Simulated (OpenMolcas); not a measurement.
# UB97-1/def2-TZVP (core potential) run of CaI (SMILES [Ca][I])

What is the vertical doublet–quartet gap of CaI at UB97-1/def2-TZVP (core potential)? 

The calculation is run with OpenMolcas 26.06.

## Step 1: The system as given

CaI: 2 atoms, total charge 0, spin state doublet. SMILES: `[Ca][I]`. The coordinates come from a PBE0-D4/def2-TZVP relaxation.

Bond lengths: Ca1–I2 2.825 Å.

## Step 2: The energy at UB97-1/def2-TZVP (core potential)

geom.xyz

```xyz
2

Ca     0.000000     0.000000     0.051180
I      0.000000     0.000000     2.876020
```

job.inp

```
&GATEWAY
BasLib=$CurrDir
Coord=geom.xyz
Basis=def2-TZVP
Group=NoSym
&SEWARD
&SCF
UHF
Spin=2
KSDFT=HYB_GGA_XC_B97_1
PrOrbitals=1 1
```

The basis set def2-TZVP is read from a file made from the Basis Set Exchange's data (not shown).

The run is started by

```sh
$ export MOLCAS_MEM=1860
$ pymolcas job.inp > job.log
```

Log:

```text
--- Start Module: gateway ---
[...]
--- Stop Module: gateway /rc=_RC_ALL_IS_WELL_ ---
--- Start Module: seward ---
[...]
      Basis functions           86
--- Stop Module: seward /rc=_RC_ALL_IS_WELL_ ---
[...]
--- Start Module: scf ---
[...]
       Convergence after  14 Iterations
[...]
::    Total KS-DFT energy                            -975.2787229833
[...]
      Total spin, S                                     0.5005404180
[...]
      Total electronic charge=   45.000000
      Total            charge=   -0.000000
[...]
      Dipole Moment (debye):
      Origin of the operator (angstrom)=    0.0000    0.0000    2.1995
                   X=  3.1577E-15               Y=  1.2281E-14               Z= -4.0335E+00           Total=  4.0335E+00
      Quadrupole Moment (debye*angstrom):
[...]
--- Stop Module: scf /rc=_RC_ALL_IS_WELL_ ---
[...]
```

Run time: 7.5 s. Hardware: 1 thread of Arm Neoverse V1, shared host; peak memory 0.47 GiB.

## Step 3: The quartet

geom.xyz is that of step 2.

job.inp

```
>>> EXPORT MOLCAS_PRINT=2

&gateway
 baslib
 $CurrDir
 coord
 geom.xyz
 basis
 def2-TZVP
 group
 NoSym

&seward

&scf
 uhf
 spin
 4
 ksdft
 HYB_GGA_XC_B97_1
 prorbitals
 1 1
```

The basis set def2-TZVP is read from a file made from the Basis Set Exchange's data (not shown).

The run is started by

```sh
$ export MOLCAS_MEM=1860
$ pymolcas job.inp > job.log
```

Log:

```text
--- Start Module: gateway ---
[...]
--- Stop Module: gateway /rc=_RC_ALL_IS_WELL_ ---
--- Start Module: seward ---
[...]
      Basis functions           86
--- Stop Module: seward /rc=_RC_ALL_IS_WELL_ ---
[...]
--- Start Module: scf ---
[...]
       Convergence after  25 Iterations
[...]
::    Total KS-DFT energy                            -975.0862494707
[...]
      Total spin, S                                     1.5008011184
[...]
      Total electronic charge=   45.000000
      Total            charge=   -0.000000
[...]
      Dipole Moment (debye):
      Origin of the operator (angstrom)=    0.0000    0.0000    2.1995
                   X=  1.0659E-16               Y=  3.3328E-15               Z=  2.5022E+00           Total=  2.5022E+00
      Quadrupole Moment (debye*angstrom):
[...]
--- Stop Module: scf /rc=_RC_ALL_IS_WELL_ ---
[...]
```

Wall time 11 s (1 thread of Arm Neoverse V1, shared host); peak memory 0.47 GiB.

## Step 4: Summary of results

At UB97-1/def2-TZVP (core potential):

| quantity | value |
| --- | --- |
| doublet: total energy | -975.27872 Eh |
| doublet: dipole moment | 4.03 D |
| doublet: HOMO energy (highest over α and β) | -4.24 eV |
| doublet: LUMO energy (lowest over α and β) | -2.03 eV |
| doublet: ⟨S²⟩ | 0.751 |
| quartet: total energy | -975.08625 Eh |
| quartet: dipole moment | 2.50 D |
| quartet: HOMO energy (highest over α and β) | -2.30 eV |
| quartet: ⟨S²⟩ | 3.753 |
| vertical energy of the quartet above the doublet | 5.237 eV |

**Reading.** At this shape the quartet lies 5.24 eV (121 kcal/mol) above the doublet.
